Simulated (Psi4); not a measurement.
# B3LYP/6-31G(d) (Cartesian functions) run of BCl2F (dichlorofluoroborane)

What is the vertical ionisation energy of BCl2F (dichlorofluoroborane) at B3LYP/6-31G* (Cartesian functions)? 

The calculation is run with Psi4 1.11.

1 further run of the same task is left out (set aside as unsound or not needed).

### 1 The system as given

BCl2F: 4 atoms, total charge 0, spin state singlet. SMILES: `FB(Cl)Cl`. Geometry: relaxed at PBE0-D4/def2-TZVP.

Bond lengths: F1–B2 1.310 Å, B2–Cl3 1.739 Å, B2–Cl4 1.739 Å. Angles: F1–B2–Cl3 119.3°, F1–B2–Cl4 119.3°, Cl3–B2–Cl4 121.5°.

### 2 A single-point energy at B3LYP/6-31G(d) (Cartesian functions)

File bcl2f.inp:

```
memory 2200 mb

molecule molecule1 {
  0 1
  F      0.114370    -1.165320    -0.781190
  B      0.007910    -0.080610    -0.054040
  Cl    -1.549540     0.373780     0.571420
  Cl     1.427260     0.872140     0.263810
  symmetry c1
  no_reorient
  no_com
}

set {
  basis                6-31G*
  reference            rks
  puream               false
  e_convergence        1e-09
  d_convergence        1e-08
  scf_type             pk
  dft_radial_points    99
  dft_spherical_points 590
}

E, wfn = energy('b3lyp', return_wfn=True)
oeprop(wfn, 'QUADRUPOLE', 'LOWDIN_CHARGES', 'WIBERG_LOWDIN_INDICES')
print_variables()
```

Launch:

```sh
$ psi4 -n 1 bcl2f.inp bcl2f.out
```

bcl2f.out:

```text
[...]
  Running in c1 symmetry.
[...]
  Nuclear repulsion =  181.669072785720488
[...]
  Multiplicity = 1
[...]
  Nalpha       = 24
  Nbeta        = 24
[...]
    Number of basis functions: 68
[...]
   @RKS iter   1: -1045.17633088175853   -8.41283e-02   5.26613e-03 DIIS/ADIIS
[...]
   @RKS iter  10: -1045.22554040773480   -2.50111e-12   3.29697e-09 DIIS
[...]
    Orbital Energies [Eh]
    ---------------------
    Doubly Occupied:
       1A   -101.568277     2A   -101.568276     3A    -24.745951
       4A     -9.487405     5A     -9.487389     6A     -7.248835
       7A     -7.248824     8A     -7.243353     9A     -7.243347
      10A     -7.241555    11A     -7.241549    12A     -6.914242
      13A     -1.253309    14A     -0.882502    15A     -0.851920
      16A     -0.585496    17A     -0.510754    18A     -0.498011
      19A     -0.496710    20A     -0.406079    21A     -0.379263
      22A     -0.365575    23A     -0.348986    24A     -0.331534
[...]
  @RKS Final Energy: -1045.22554040773480
   => Energetics <=
    Nuclear Repulsion Energy =            181.6690727857204877
    One-Electron Energy =               -1804.6977161246672949
    Two-Electron Energy =                 635.0975814839654277
    DFT Exchange-Correlation Energy =     -57.2944785527535245
    Empirical Dispersion Energy =           0.0000000000000000
    VV10 Nonlocal Energy =                  0.0000000000000000
    Total Energy =                      -1045.2255404077347976
[...]
 Multipole Moments:
 ------------------------------------------------------------------------------------
     Multipole            Electronic (a.u.)      Nuclear  (a.u.)        Total (a.u.)
 ------------------------------------------------------------------------------------
 L = 1.  Multiply by 2.5417464519 to convert [e a0] to [Debye]
 Dipole X            :          1.9100244           -1.9083966            0.0016278
 Dipole Y            :        -19.4613324           19.4447338           -0.0165986
 Dipole Z            :        -13.0464622           13.0353308           -0.0111314
 Magnitude           :                                                    0.0200517
 L = 2.  Multiply by 1.3450342976 to convert [e a0^2] to [Debye ang]
 Quadrupole XX       :       -296.4965782          269.8528981          -26.6436801
 Quadrupole XY       :        -36.2354775           36.1114365           -0.1240410
[...]
```

Wall time 5.4 s (1 thread of INTEL XEON PLATINUM 8581C at 2.10GHz (Emerald Rapids), shared host); peak memory 0.61 GiB.

### 3 The doublet cation: energy and gradient at UB3LYP/6-31G(d) (Cartesian functions)

File input.inp:

```
memory 2200 mb

molecule system {
  1 2
  F
  B 1 r2
  Cl 2 r3 1 a3
  Cl 2 r4 1 a4 3 d4

  r2 = 1.31022
  r3 = 1.73877
  a3 = 119.25945
  r4 = 1.738768
  a4 = 119.25911
  d4 = 179.99951
  symmetry c1
  no_reorient
  no_com
}

set {
  basis                6-31G*
  reference            uks
  puream               false
  e_convergence        1e-09
  d_convergence        1e-08
  scf_type             pk
  dft_radial_points    99
  dft_spherical_points 590
  maxiter              100
}

E, wfn = gradient("b3lyp", return_wfn=True)
oeprop(wfn, "LOWDIN_CHARGES", "MAYER_INDICES", "WIBERG_LOWDIN_INDICES")
```

Launch:

```sh
$ psi4 -n 1 input.inp input.out
```

input.out:

```text
[...]
  Running in c1 symmetry.
[...]
  Nuclear repulsion =  181.669089852411787
[...]
  Multiplicity = 2
[...]
  Nalpha       = 24
  Nbeta        = 23
[...]
    Number of basis functions: 68
[...]
   @UKS iter   1: -1044.76169360458516    3.30509e-01   4.45513e-03 ADIIS/DIIS
[...]
   @UKS iter  13: -1044.79351994799299   -7.50333e-12   9.07409e-09 DIIS
[...]
   @S^2 Observed:                7.536211348E-01
[...]
    Orbital Energies [Eh]
    ---------------------
    Alpha Occupied:
       1A   -101.877289     2A   -101.877288     3A    -24.981521
       4A     -9.792795     5A     -9.792779     6A     -7.557076
       7A     -7.557069     8A     -7.551054     9A     -7.551043
      10A     -7.545111    11A     -7.545105    12A     -7.169564
      13A     -1.482966    14A     -1.173536    15A     -1.144603
      16A     -0.820730    17A     -0.766303    18A     -0.760427
      19A     -0.725672    20A     -0.662737    21A     -0.659298
      22A     -0.642076    23A     -0.632211    24A     -0.621159
    Alpha Virtual:
      25A     -0.279811    26A     -0.203667    27A     -0.099749
[...]
  @UKS Final Energy: -1044.79351994799299
   => Energetics <=
    Nuclear Repulsion Energy =            181.6690898524117870
    One-Electron Energy =               -1791.4095489474857459
    Two-Electron Energy =                 621.9315747940202073
    DFT Exchange-Correlation Energy =     -56.9846356469391822
    Empirical Dispersion Energy =           0.0000000000000000
    VV10 Nonlocal Energy =                  0.0000000000000000
    Total Energy =                      -1044.7935199479929906
[...]
 Multipole Moments:
 ------------------------------------------------------------------------------------
     Multipole            Electronic (a.u.)      Nuclear  (a.u.)        Total (a.u.)
 ------------------------------------------------------------------------------------
 L = 1.  Multiply by 2.5417464519 to convert [e a0] to [Debye]
 Dipole X            :         -0.0000071            0.0000050           -0.0000021
 Dipole Y            :         -0.0000004            0.0000013            0.0000008
 Dipole Z            :         -0.4152921            0.9685145            0.5532224
 Magnitude           :                                                    0.5532224
[...]
  -Total Gradient:
     Atom            X                  Y                   Z
    ------   -----------------  -----------------  -----------------
       1        0.000000264112     0.000000430543    -0.017234870389
       2       -0.000000477511     0.000000497337     0.042522447250
       3        0.000000114031     0.001631625320    -0.012639886342
       4        0.000000100069    -0.001632553352    -0.012640740059
[...]
```

Run time: 11 s. Hardware: 1 thread of INTEL XEON PLATINUM 8581C at 2.10GHz (Emerald Rapids), shared host; peak memory 0.61 GiB.

### 4 What came out

At B3LYP/6-31G* (Cartesian functions):

| quantity | value |
| --- | --- |
| singlet BCl2F: total energy | -1045.22554 Eh |
| singlet BCl2F: dipole moment | 0.05 D |
| singlet BCl2F: HOMO energy | -9.02 eV |
| singlet BCl2F: LUMO energy | -0.97 eV |
| singlet BCl2F: HOMO–LUMO gap | 8.05 eV |
| doublet cation: total energy | -1044.79352 Eh |
| doublet cation: HOMO energy (highest over α and β) | -16.46 eV |
| doublet cation: LUMO energy (lowest over α and β) | -14.49 eV |
| doublet cation: ⟨S²⟩ | 0.754 |
| doublet cation: largest force on an atom | 2.187 eV/Å |
| vertical ionisation energy (to the doublet cation) | 11.756 eV |

What this shows: Removing an electron at fixed nuclei costs 11.76 eV (1134 kJ/mol). −ε(HOMO) before ionisation, 9.02 eV, is 2.73 eV below this ionisation energy.
